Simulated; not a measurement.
# Mg on a two-dimensional sheet of Ge of the honeycomb type: an adsorbate along a line and in height, part 3 of 4

A grid of calculations on Mg on a two-dimensional sheet of Ge of the honeycomb type (8 atoms of substrate and one adsorbate in a 2 × 2 cell), to see where the energy is lowest and how it rises around there.

DFT PBE+D3(BJ), scalar-relativistic, plane waves, PAW. Earlier steps stand in the parts before.

**8. Grid point (3.10 Å, 1.26 Å)**

Input file input.yaml:

```yaml
crystal:
  lattice:
    - [8.0453790659, 0.0, 0.0]
    - [-4.0226895329, 6.9675026541, 0.0]
    - [0.0, 0.0, 17.6842610315]
  atoms:
    - { symbol: Ge, position: [0.1666666667, 0.3333333333, 0.2648830518] }
    - { symbol: Ge, position: [0.1666666667, 0.8333333333, 0.2648830518] }
    - { symbol: Ge, position: [0.6666666667, 0.3333333333, 0.2648830518] }
    - { symbol: Ge, position: [0.6666666667, 0.8333333333, 0.2648830518] }
    - { symbol: Ge, position: [0.3333333333, 0.1666666667, 0.2261898302] }
    - { symbol: Ge, position: [0.3333333333, 0.6666666667, 0.2261898302] }
    - { symbol: Ge, position: [0.8333333333, 0.1666666667, 0.2261898302] }
    - { symbol: Ge, position: [0.8333333333, 0.6666666667, 0.2261898302] }
    - { symbol: Mg, position: [0.3888888889, 0.1111111111, 0.3361328484] }
basis:
  ecutwfc: 420
kpoints:
  mp_grid: { grid: [6, 6, 1] }
hamiltonian:
  xc: pbe
  pseudopotentials: { kind: paw, paw: { folder: soft_1 } }
  dispersion: d3bj
scf:
  occupations: { method: gaussian, width: 0.1 }
output:
  forces: true
  eigenvalues: true
efield:
  axis: 3
  dipole_correction: true
  ramp_width: 0.04
```

Started as:

```bash
> dft run input.yaml --threads 2 --pin off --max-ram 6144MiB --backend cpu --events-out ev --progress --plain --runs-dir out
```

What it wrote:

```text
Warning: RAYON_NUM_THREADS=2 ignored (pool sized by the plan → 2); use --threads N
Engine: dft, aarch64-unknown-linux-gnu
Pseudopotentials: kind: paw
Pseudopotential: Ge, paw, valence charge 14, recommended cutoff 420 eV (normal), <dir>
Pseudopotential: Mg, paw, valence charge 10, recommended cutoff 420 eV (normal), <dir>
Functional definition: PBE
  parameter kappa = 0.804
  parameter beta = 0.06672455060314922
  exchange = pbe_x(kappa = kappa, mu = beta*pi^2/3)
  correlation = pbe_c(beta = beta)
Crystal: 9 atoms, lattice volume = 991.312 Å³
Basis set: ecut = 420 eV, 19469 PW (Γ), exchange–correlation on 108×108×240 points (8 copies of the dense FFT grid, shifted against one another)
Bands: 74, of which v1, the nominal top of the filled ones, is band 61 counted from 1 (60 counted from 0)
Symmetry: 2 space group operations
Space group: Cm (ITA 8), of the structure as read, at distance tolerance 1.0e-4 Å
k-points: 13 of 36 (time reversal used)
Non-local potential: Ge, projectors of the file, l = 0: 2, l = 1: 2, l = 2: 3, l = 3: 1
Non-local potential: Mg, projectors of the file, l = 0: 3, l = 1: 2, l = 2: 1
PAW form: soft (Blöchl's): semilocal exchange-correlation on the pseudo side does not see the compensation charge
PAW one-centre angular grid: Ge, 590 points (default); XC on 64 Gauss nodes
PAW one-centre angular grid: Mg, 110 points (default); XC on 64 Gauss nodes
Initial density: superposition of atomic densities (neutral atoms: chi_scale 0, normalization atom)
Initial wavefunctions: pseudopotential atomic-orbital guess
Functional: x = pbe(κ = 0.804, μ = 0.2195149727645171), c = pbe(β = 0.06672455060314922)
SCF iter   1: F=—  HF=-36279.699035 eV  |F-HF|=—  |Δ(HF+E_count)|=         —  Δρ=1.55e-2  dr2=4.82e0  ethr=3.10e-3  p=0.000 e·Å  D=9.44e-7 V/Å  ΔV_dip=-0.00 eV  dr2_dipole=1.63e-1  V_vac-E_F(+/−)=5.30/5.30 eV  ⟨swp⟩=7.8  Hψ=3955  notcnv=0  defer=4
efield: sawtooth ramp at fractional position 0.7612 (placed from the atoms, in the widest stretch of the axis that holds none; the zero of the levels goes with the place), width 0.0400; the density the first Hamiltonian is built on has a dipole p = 0.000 e·Å; the dipole correction subtracts the counter field D = 9.44e-7 V/Å, which shifts the + side's vacuum level by -0.00 eV against the − side's; the planar-averaged density in the ramp window peaks in size at 1.0e-6 e/Å³
preconditioner: auto → LDOS  [metal: Δε(μ)=0.018 eV  Ē_g=8.123 eV  σ=0.100 eV  W_gap=0.10  n_scr=124 (ndim 8)  ℏωp=6.9 eV  f_vac=0.702  D(μ)=3.82/eV (n_scr^D=4)  β→1.0]
SCF iter   2: F=—  HF=-36278.327748 eV  |F-HF|=—  |Δ(HF+E_count)|=    1.37e0  Δρ=6.20e-3  dr2=7.52e-1  ethr=3.10e-3  p=0.481 e·Å  D=8.78e-2 V/Å  ΔV_dip=-1.55 eV  dr2_dipole=5.56e-2  V_vac-E_F(+/−)=2.94/4.49 eV  ⟨swp⟩=3.8  Hψ=2097  notcnv=0  defer=82
SCF iter   3: F=—  HF=-36278.270697 eV  |F-HF|=—  |Δ(HF+E_count)|=   5.71e-2  Δρ=2.24e-3  dr2=1.48e-1  ethr=6.16e-4  p=0.289 e·Å  D=5.27e-2 V/Å  ΔV_dip=-0.93 eV  dr2_dipole=2.41e-3  V_vac-E_F(+/−)=3.49/4.43 eV  ⟨swp⟩=3.7  Hψ=1831  notcnv=0  defer=82
SCF iter   4: F=—  HF=-36278.238115 eV  |F-HF|=—  |Δ(HF+E_count)|=   3.26e-2  Δρ=6.55e-4  dr2=1.38e-2  ethr=1.22e-4  p=0.315 e·Å  D=5.74e-2 V/Å  ΔV_dip=-1.02 eV  dr2_dipole=1.58e-4  V_vac-E_F(+/−)=3.32/4.33 eV  ⟨swp⟩=2.4  Hψ=1319  notcnv=0  defer=86
SCF iter   5: F=—  HF=-36278.236135 eV  |F-HF|=—  |Δ(HF+E_count)|=   1.98e-3  Δρ=2.70e-4  dr2=2.03e-3  ethr=1.13e-5  p=0.324 e·Å  D=5.91e-2 V/Å  ΔV_dip=-1.05 eV  dr2_dipole=8.42e-8  V_vac-E_F(+/−)=3.23/4.28 eV  ⟨swp⟩=2.2  Hψ=1190  notcnv=0  defer=85
SCF iter   6: F=—  HF=-36278.236138 eV  |F-HF|=—  |Δ(HF+E_count)|=   2.65e-6  Δρ=7.61e-5  dr2=1.25e-4  ethr=1.66e-6  p=0.324 e·Å  D=5.91e-2 V/Å  ΔV_dip=-1.04 eV  dr2_dipole=6.43e-6  V_vac-E_F(+/−)=3.21/4.26 eV  ⟨swp⟩=3.0  Hψ=1665  notcnv=0  defer=85
SCF iter   7: F=—  HF=-36278.236185 eV  |F-HF|=—  |Δ(HF+E_count)|=   4.67e-5  Δρ=2.89e-5  dr2=1.40e-5  ethr=1.03e-7  p=0.322 e·Å  D=5.88e-2 V/Å  ΔV_dip=-1.04 eV  dr2_dipole=6.45e-8  V_vac-E_F(+/−)=3.21/4.25 eV  ⟨swp⟩=2.8  Hψ=1768  notcnv=0  defer=85
SCF iter   8: F=—  HF=-36278.236162 eV  |F-HF|=—  |Δ(HF+E_count)|=   2.33e-5  Δρ=1.04e-5  dr2=1.54e-6  ethr=1.14e-8  p=0.322 e·Å  D=5.88e-2 V/Å  ΔV_dip=-1.04 eV  dr2_dipole=4.87e-8  V_vac-E_F(+/−)=3.21/4.25 eV  ⟨swp⟩=2.0  Hψ=1626  notcnv=0  defer=85
SCF iter   9: F=—  HF=-36278.236164 eV  |F-HF|=—  |Δ(HF+E_count)|=   2.13e-6  Δρ=3.96e-6  dr2=2.29e-7  ethr=1.26e-9  p=0.322 e·Å  D=5.88e-2 V/Å  ΔV_dip=-1.04 eV  dr2_dipole=2.33e-10  V_vac-E_F(+/−)=3.21/4.25 eV  ⟨swp⟩=2.0  Hψ=1570  notcnv=0  defer=85
SCF iter  10: F=-36278.236164 eV  HF=-36278.236164 eV  |F-HF|=6.52e-8  |Δ(HF+E_count)|=   6.84e-7  Δρ=1.29e-6  dr2=3.08e-8  ethr=8.20e-11  p=0.322 e·Å  D=5.88e-2 V/Å  ΔV_dip=-1.04 eV  dr2_dipole=1.10e-10  V_vac-E_F(+/−)=3.21/4.25 eV  ⟨swp⟩=19.6  Hψ=5491  notcnv=0
SCF 1 converged in 10 iterations: F = -36278.236164 eV  dr2 = 3.08e-8
SCF converged after 10 iterations
Free energy (F): -36278.236164 eV
Harris-Foulkes:  -36278.236164 eV  (|F-HF|=6.52e-8)
Internal energy: -36278.217660 eV  (E = F + TS)
E sigma→0 (E₀):  -36278.226912 eV
Entropy (-TS):   -0.018504 eV (-2.056 meV/atom)
Fermi energy:    -1.262776 eV
Dipole field:    D = 0.058799 V/Å  (p = 0.322121 e·Å, saw-weighted, corrected)
Work function:   Φ+ = 3.2104 eV   Φ− = 4.2502 eV
Levels:          The Fermi level and band energies are counted from a zero that moves with the ramp; work functions are not
--- Per-component energies (eV) ---
  E_band       = -2727.820006
  E_kinetic    = 810.320744
  E_local      = -72336.234373  (includes V_loc(G=0)·N_el)
  E_nonlocal   = 1926.358236
  E_hartree    = 34883.540354
  E_xc         = -598.015831
  E_vxc        = -551.558278  (∫ρ·V_xc dr)
  E_paw        = -16392.013455  (= ΣΔE_a)
  E_vpaw       = -2347.381578  (= ΣTr[D̂ρ^β])
  E_aug_tail   = -0.000041  (compensation charges beyond the density's cutoff)
  E_efield     = 0.009470  (sawtooth field / dipole correction)
  E_vefield    = 3.596199  (∫n·V_field dr)
  E_ewald      = 15429.193019
  E_disp       = -1.375784  (pairwise vdW)
  E_smearing   = -0.018504  (= −TS)
  E_closure    = -0.000000  (closes the sum)
  Σ components = -36278.236164   (vs F -36278.236164, Δ=0.00e0)
--- Forces (eV/Å), atoms counted from 1 ---
  atom   1  Ge    -0.14220015     0.08209929     0.28264308
  atom   2  Ge    -0.36108192    -1.71483638     0.03457841
  atom   3  Ge     1.30455091     1.17012430     0.03457841
  atom   4  Ge    -0.05788262     0.03341855     0.29934232
  atom   5  Ge    -2.51828798     1.45393424    -6.24633454
  atom   6  Ge     0.28908158     0.03864899    -0.32233752
  atom   7  Ge     0.11106979    -0.26967648    -0.32233752
  atom   8  Ge    -0.30001771     0.17321531    -0.50096334
  atom   9  Mg     1.67476834    -0.96692795     6.74089539
  max |Σ_I F_I| component: 6.47e-5 eV/Å
--- Band table (eV; the first three rows and the last of 13) ---
  k-point 0: bands = ["-78.4389", "-45.3216", "-45.1711", "-45.1197", "-26.3896", "-26.3667", "-26.3311", "-26.2871", "-26.2544", "-26.1393", "-26.1099", "-26.0965", "-26.0859", "-26.0754", "-26.0717", "-26.0427", "-26.0409", "-26.0314", "-26.0259", "-26.0228", "-26.0043", "-26.0025", "-26.0017", "-25.9869", "-25.9618", "-25.9497", "-25.9324", "-25.9235", "-25.9187", "-25.9132", "-25.8990", "-25.8926", "-25.8915", "-25.8599", "-25.8442", "-25.8389", "-25.8307", "-25.8296", "-25.8091", "-25.8049", "-25.7952", "-25.7742", "-25.7275", "-25.7258", "-13.2661", "-11.3637", "-11.0521", "-10.8790", "-9.2814", "-9.2224", "-9.1628", "-5.6177", "-4.0843", "-3.9515", "-3.6968", "-3.4073", "-3.1503", "-2.8904", "-2.2728", "-2.1827", "-1.7360", "-1.6496", "-1.3125", "-0.9902", "-0.6368", "-0.4236", "-0.1773", "-0.0853", "1.4079", "1.9031", "2.0056", "2.0325", "2.6153", "2.7676"]
  k-point 1: bands = ["-78.4389", "-45.3216", "-45.1711", "-45.1197", "-26.3896", "-26.3670", "-26.3311", "-26.2878", "-26.2549", "-26.1384", "-26.1100", "-26.0966", "-26.0852", "-26.0767", "-26.0718", "-26.0423", "-26.0400", "-26.0313", "-26.0249", "-26.0207", "-26.0041", "-26.0017", "-25.9970", "-25.9869", "-25.9638", "-25.9485", "-25.9328", "-25.9278", "-25.9209", "-25.9117", "-25.8987", "-25.8933", "-25.8912", "-25.8587", "-25.8452", "-25.8394", "-25.8349", "-25.8313", "-25.8086", "-25.8046", "-25.7973", "-25.7740", "-25.7252", "-25.7230", "-13.1982", "-11.5611", "-11.1396", "-10.9540", "-9.2060", "-9.0677", "-8.7557", "-5.6386", "-4.4762", "-4.2548", "-3.7840", "-3.7011", "-3.1339", "-2.9311", "-2.8174", "-2.3660", "-1.5692", "-1.3530", "-1.0392", "-0.6828", "-0.4781", "-0.0842", "0.2549", "0.3714", "1.3324", "1.9062", "1.9587", "2.2868", "2.5504", "2.7132"]
  k-point 2: bands = ["-78.4389", "-45.3216", "-45.1711", "-45.1197", "-26.3896", "-26.3677", "-26.3312", "-26.2892", "-26.2560", "-26.1364", "-26.1107", "-26.0970", "-26.0856", "-26.0769", "-26.0719", "-26.0420", "-26.0372", "-26.0312", "-26.0231", "-26.0154", "-26.0041", "-25.9967", "-25.9918", "-25.9860", "-25.9668", "-25.9480", "-25.9399", "-25.9323", "-25.9213", "-25.9085", "-25.8988", "-25.8937", "-25.8911", "-25.8587", "-25.8494", "-25.8420", "-25.8391", "-25.8347", "-25.8095", "-25.8058", "-25.7963", "-25.7743", "-25.7209", "-25.7181", "-13.0101", "-12.0053", "-11.2378", "-11.0343", "-8.9983", "-8.8412", "-7.8431", "-5.9109", "-5.0514", "-4.8149", "-4.4501", "-3.6195", "-3.5435", "-3.0218", "-2.8386", "-2.7143", "-1.2800", "-1.1281", "-0.7040", "-0.4580", "-0.0926", "0.3895", "1.0850", "1.2962", "1.4965", "2.0837", "2.2720", "2.4035", "2.7156", "2.9738"]
  k-point 12: bands = ["-78.4389", "-45.3216", "-45.1711", "-45.1197", "-26.3895", "-26.3670", "-26.3323", "-26.2894", "-26.2576", "-26.1410", "-26.1103", "-26.0929", "-26.0906", "-26.0761", "-26.0679", "-26.0438", "-26.0376", "-26.0226", "-26.0164", "-26.0155", "-26.0010", "-25.9998", "-25.9823", "-25.9793", "-25.9691", "-25.9586", "-25.9558", "-25.9270", "-25.9189", "-25.9059", "-25.8989", "-25.8972", "-25.8961", "-25.8578", "-25.8523", "-25.8492", "-25.8435", "-25.8336", "-25.8050", "-25.8049", "-25.7921", "-25.7719", "-25.7198", "-25.7183", "-12.8706", "-12.2360", "-11.1739", "-11.1724", "-8.8775", "-8.8240", "-6.8576", "-6.6081", "-5.1709", "-4.9835", "-4.6627", "-3.8424", "-3.7126", "-2.9711", "-2.9255", "-2.9218", "-0.9700", "-0.9527", "-0.8128", "-0.3738", "0.1147", "0.5200", "0.9668", "1.7765", "2.3420", "2.3685", "2.5488", "2.7986", "2.8012", "3.0671"]
```

It took 37 s on 2 threads of Arm Neoverse V2, shared host; peak memory 1.5 GiB.

From the log: work function 3.21 eV (top face), 4.25 eV (bottom face); dipole along +c 0.322 e·Å per cell.

**9. Grid point (4.64 Å, 2.27 Å)**

input.yaml, as its differences from that of step 8:

```diff
@@ -14,3 +14,3 @@
     - { symbol: Ge, position: [0.8333333333, 0.6666666667, 0.2261898302] }
-    - { symbol: Mg, position: [0.3888888889, 0.1111111111, 0.3361328484] }
+    - { symbol: Mg, position: [0.5, 0.0, 0.3932457805] }
 basis:
```

Started as:

```bash
> dft run input.yaml --threads 2 --pin off --max-ram 6144MiB --backend cpu --events-out ev --progress --plain --runs-dir out
```

What it wrote, shortened:

```text
[...]
SCF converged after 12 iterations
Free energy (F): -36280.470729 eV
[...]
E sigma→0 (E₀):  -36280.464685 eV
Entropy (-TS):   -0.012088 eV (-1.343 meV/atom)
Fermi energy:    -1.591424 eV
Dipole field:    D = 0.021072 V/Å  (p = 0.115441 e·Å, saw-weighted, corrected)
Work function:   Φ+ = 3.9488 eV   Φ− = 4.3214 eV
[...]
  atom   2  Ge    -0.00750190    -0.00433123     0.22422263
  atom   3  Ge     0.00000000     0.00866245     0.22422263
  atom   4  Ge     0.00750190    -0.00433123     0.22422263
  atom   5  Ge    -0.11289397     0.06517937    -0.15325172
  atom   6  Ge    -0.00000000    -0.13035873    -0.15325172
  atom   7  Ge     0.11289397     0.06517937    -0.15325172
  atom   8  Ge    -0.00000000    -0.00000000    -0.27377568
[...]
--- Band table (eV; the first three rows and the last of 7) ---
[...]
```

It took 20 s on 2 threads of Arm Neoverse V2, shared host; peak memory 1.3 GiB.

This gives work function 3.95 eV (top face), 4.32 eV (bottom face); dipole along +c 0.115 e·Å per cell.

(Part 3 of 4 ends here.)
